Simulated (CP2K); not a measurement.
# AgCl (silver chloride): revPBE-D3(BJ)/TZV2P-MOLOPT-PBE-GTH (core potential)

What is the vertical singlet–triplet gap of AgCl (silver chloride) at revPBE-D3(BJ)/TZV2P-MOLOPT-PBE-GTH (core potential)? 

The results are computed with CP2K 2026.2.

5 further runs of the same task are left out: 4 that didn't finish, 1 set aside as unsound or not needed.

## 1. The structure to begin with

AgCl has 2 atoms, charge 0, and is taken as a singlet. As SMILES, `[Cl][Ag]`. The shape is that of a PBE0-D4/def2-TZVP optimisation.

Bond lengths: Cl1–Ag2 2.286 Å.

## 2. A single-point energy at revPBE-D3(BJ)/TZV2P-MOLOPT-PBE-GTH (core potential)

Contents of job.inp:

```
&FORCE_EVAL
  METHOD QUICKSTEP
  &DFT
    BASIS_SET_FILE_NAME BASIS_MOLOPT_UZH
    POTENTIAL_FILE_NAME POTENTIAL_UZH
    # Quickstep
    &QS
      METHOD GPW
      EPS_DEFAULT 1.0E-10
    &END QS
    # real-space grids
    &MGRID
      CUTOFF 400
      REL_CUTOFF 50
      NGRIDS 4
    &END MGRID
    # no periodic images
    &POISSON
      PERIODIC NONE
      POISSON_SOLVER MULTIPOLE
    &END POISSON
    # SCF settings
    &SCF
      SCF_GUESS ATOMIC
      EPS_SCF 1.0E-06
      MAX_SCF 40
      &OT
        MINIMIZER DIIS
        PRECONDITIONER FULL_SINGLE_INVERSE
      &END OT
      &OUTER_SCF
        EPS_SCF 1.0E-06
        MAX_SCF 10
      &END OUTER_SCF
    &END SCF
    # functional
    &XC
      &XC_FUNCTIONAL
        &PBE
          PARAMETRIZATION REVPBE
        &END PBE
      &END XC_FUNCTIONAL
      &VDW_POTENTIAL
        POTENTIAL_TYPE PAIR_POTENTIAL
        &PAIR_POTENTIAL
          TYPE DFTD3(BJ)
          PARAMETER_FILE_NAME dftd3.dat
          REFERENCE_FUNCTIONAL revPBE
          R_CUTOFF 15
        &END PAIR_POTENTIAL
      &END VDW_POTENTIAL
    &END XC
    &PRINT
      &MOMENTS
        PERIODIC F
        REFERENCE COM
        MAX_MOMENT 1
      &END MOMENTS
      &MO_CUBES
        NLUMO 3
        NHOMO -1
        WRITE_CUBE F
      &END MO_CUBES
      &HIRSHFELD OFF
      &END HIRSHFELD
    &END PRINT
  &END DFT
  # structure
  &SUBSYS
    # box in angstrom
    &CELL
      ABC 8.9 7.7 8
      PERIODIC NONE
    &END CELL
    &COORD
      Cl     5.422850     3.502550     4.489000
      Ag     3.477150     4.197450     3.511000
    &END COORD
    &KIND Cl
      BASIS_SET TZV2P-MOLOPT-PBE-GTH-q7
      POTENTIAL GTH-PBE-q7
    &END KIND
    &KIND Ag
      BASIS_SET TZV2P-MOLOPT-PBE-GTH-q11
      POTENTIAL GTH-PBE-q11
    &END KIND
  &END SUBSYS
&END FORCE_EVAL
&GLOBAL
  PROJECT_NAME job
  RUN_TYPE ENERGY
  PRINT_LEVEL MEDIUM
&END GLOBAL
```

Run with:

```sh
OMP_NUM_THREADS=1 cp2k.psmp -i job.inp > job.out 2>&1
```

Standard output:

```text
CP2K| version string:                                       CP2K version 2026.2
[...]
 GLOBAL| Method name                                                        CP2K
[...]
 GLOBAL| Run type                                                         ENERGY
[...]
 DFT| Spin restricted Kohn-Sham (RKS) calculation                            RKS
 DFT| Multiplicity                                                             1
[...]
 DFT| Charge                                                                   0
[...]
 FUNCTIONAL| PBE:
[...]
 QS| Method:                                                                 GPW
[...]
 QS| Density cutoff [a.u.]:                                                200.0
[...]
 QS| Relative density cutoff [a.u.]:                                        25.0
[...]
                             - Atoms:                                          2
[...]
                             - Spherical basis functions:                     70
[...]
 Number of electrons:                                                         18
[...]
     1 OT DIIS     0.80E-01    0.7     0.10197176       -51.4770915559 -5.15E+01
[...]
    29 OT DIIS     0.80E-01    0.7     0.00000089       -52.1133473835 -2.73E-10
  *** SCF run converged in    29 steps ***
[...]
  Overlap energy of the core charge distribution:               0.00000001538924
  Self energy of the core charge distribution:                -93.31189355616038
  Core Hamiltonian energy:                                     28.06116961583807
  Hartree energy:                                              21.88173731065575
  Exchange-correlation energy:                                 -8.74161407091452
  Dispersion energy:                                           -0.00274669834785
  Total energy:                                               -52.11334738353970
[...]
                     Mulliken Population Analysis
 #  Atom  Element  Kind  Atomic population                           Net charge
       1     Cl       1          7.440664                             -0.440664
       2     Ag       2         10.559336                              0.440664
 # Total charge                             18.000000                  0.000000
[...]
  Dipole moment [Debye]
    X= -0.4269782E+01 Y=  0.1545287E+01 Z= -0.2164843E+01  Total=      5.0304569
[...]
 HOMO - LUMO gap [eV] :    2.382303
 ENERGY| Total FORCE_EVAL ( QS ) energy [hartree]            -52.113347383539704
[...]
```

Run time: 21 s. Hardware: 1 thread of Arm Neoverse V1, shared host; peak memory 0.51 GiB.

## 3. The triplet, same level

Contents of molecule.xyz:

```xyz
2

Cl     0.987600    -0.377500     0.491000
Ag    -0.958100     0.317400    -0.487000
```

Contents of gas.inp:

```
&GLOBAL
    PROJECT gas
    RUN_TYPE ENERGY
    PRINT_LEVEL MEDIUM
&END

&FORCE_EVAL
    METHOD QS
    &DFT
        BASIS_SET_FILE_NAME BASIS_MOLOPT_UZH
        POTENTIAL_FILE_NAME POTENTIAL_UZH
        CHARGE 0
        MULTIPLICITY 3
        SPIN_POLARIZED T
        &QS
            METHOD GPW
            EPS_DEFAULT 1.0E-10
        &END
        &MGRID
            CUTOFF 400
            REL_CUTOFF 50
            NGRIDS 4
        &END
        &POISSON
            PERIODIC NONE
            POISSON_SOLVER MULTIPOLE
        &END
        &SCF
            SCF_GUESS ATOMIC
            EPS_SCF 1.0E-06
            MAX_SCF 40
            &OT ON
                MINIMIZER CG
                PRECONDITIONER FULL_SINGLE_INVERSE
                LINESEARCH 3PNT
            &END
            &OUTER_SCF
                EPS_SCF 1.0E-06
                MAX_SCF 10
            &END
        &END
        &XC
            &XC_FUNCTIONAL
                &PBE
                    PARAMETRIZATION REVPBE
                &END
            &END
            &VDW_POTENTIAL
                POTENTIAL_TYPE PAIR_POTENTIAL
                &PAIR_POTENTIAL
                    TYPE DFTD3(BJ)
                    PARAMETER_FILE_NAME dftd3.dat
                    REFERENCE_FUNCTIONAL revPBE
                    R_CUTOFF 15
                &END
            &END
        &END
        &PRINT
            &MOMENTS
                PERIODIC F
                REFERENCE COM
                MAX_MOMENT 1
            &END
            &MO_CUBES
                NLUMO 3
                NHOMO -1
                WRITE_CUBE F
            &END
            &HIRSHFELD OFF
            &END
        &END
    &END
    &SUBSYS
        &CELL
            ABC [angstrom] 8.9 7.7 8
            PERIODIC NONE
        &END
        &TOPOLOGY
            COORD_FILE_NAME molecule.xyz
            COORD_FILE_FORMAT XYZ
            &CENTER_COORDINATES
            &END
        &END
        &KIND Cl
            BASIS_SET TZV2P-MOLOPT-PBE-GTH-q7
            POTENTIAL GTH-PBE-q7
        &END
        &KIND Ag
            BASIS_SET TZV2P-MOLOPT-PBE-GTH-q11
            POTENTIAL GTH-PBE-q11
        &END
    &END
&END
```

Run with:

```sh
OMP_NUM_THREADS=1 cp2k.psmp gas.inp > gas.out
```

Standard output:

```text
CP2K| version string:                                       CP2K version 2026.2
[...]
 GLOBAL| Method name                                                        CP2K
[...]
 GLOBAL| Run type                                                         ENERGY
[...]
 DFT| Spin unrestricted (spin-polarized) Kohn-Sham calculation               UKS
 DFT| Multiplicity                                                             3
[...]
 DFT| Charge                                                                   0
[...]
 FUNCTIONAL| PBE:
[...]
 QS| Method:                                                                 GPW
[...]
 QS| Density cutoff [a.u.]:                                                200.0
[...]
 QS| Relative density cutoff [a.u.]:                                        25.0
[...]
                             - Atoms:                                          2
[...]
                             - Spherical basis functions:                     70
[...]
 Number of electrons:                                                         10
[...]
     1 OT CG       0.64E-01    1.0     0.02996914       -51.7923429945 -5.18E+01
[...]
     6 OT CG       0.21E+00    1.1     0.00000067       -52.0085575126 -2.83E-10
  *** SCF run converged in     6 steps ***
[...]
  Overlap energy of the core charge distribution:               0.00000001538924
  Self energy of the core charge distribution:                -93.31189355616038
  Core Hamiltonian energy:                                     27.74863616816975
  Hartree energy:                                              22.18785711253396
  Exchange-correlation energy:                                 -8.63041055422732
  Dispersion energy:                                           -0.00274669834785
  Total energy:                                               -52.00855751264260
[...]
                     Mulliken Population Analysis
 #  Atom  Element  Kind  Atomic population (alpha,beta) Net charge  Spin moment
       1     Cl       1         3.893185     3.233129    -0.126315     0.660056
       2     Ag       2         6.106815     4.766871     0.126315     1.339944
 # Total charge and spin       10.000000     8.000000     0.000000     2.000000
[...]
  Dipole moment [Debye]
    X=  0.1283385E+00 Y= -0.2147934E-01 Z=  0.3116119E-01  Total=      0.1338027
[...]
 HOMO - LUMO gap [eV] :    0.276176
 ENERGY| Total FORCE_EVAL ( QS ) energy [hartree]            -52.008557512642604
[...]
```

Wall time 6.5 min (1 thread of Arm Neoverse V1, shared host); peak memory 0.62 GiB.

## 4. Results

At revPBE-D3(BJ)/TZV2P-MOLOPT-PBE-GTH (core potential):

```
                                        quantity         value
                           singlet: total energy  -52.11335 Eh
                          singlet: dipole moment        5.03 D
                            singlet: HOMO energy      -6.24 eV
                            singlet: LUMO energy      -3.86 eV
                          singlet: HOMO–LUMO gap       2.38 eV
                      singlet: dispersion energy  -7.21 kJ/mol
                           triplet: total energy  -52.00856 Eh
                          triplet: dipole moment        0.13 D
     triplet: HOMO energy (highest over α and β)      -4.44 eV
                      triplet: dispersion energy  -7.21 kJ/mol
                                   triplet: ⟨S²⟩         2.003
vertical energy of the triplet above the singlet      2.851 eV
```

In words: At this shape the triplet lies 2.85 eV (275 kJ/mol) above the singlet.
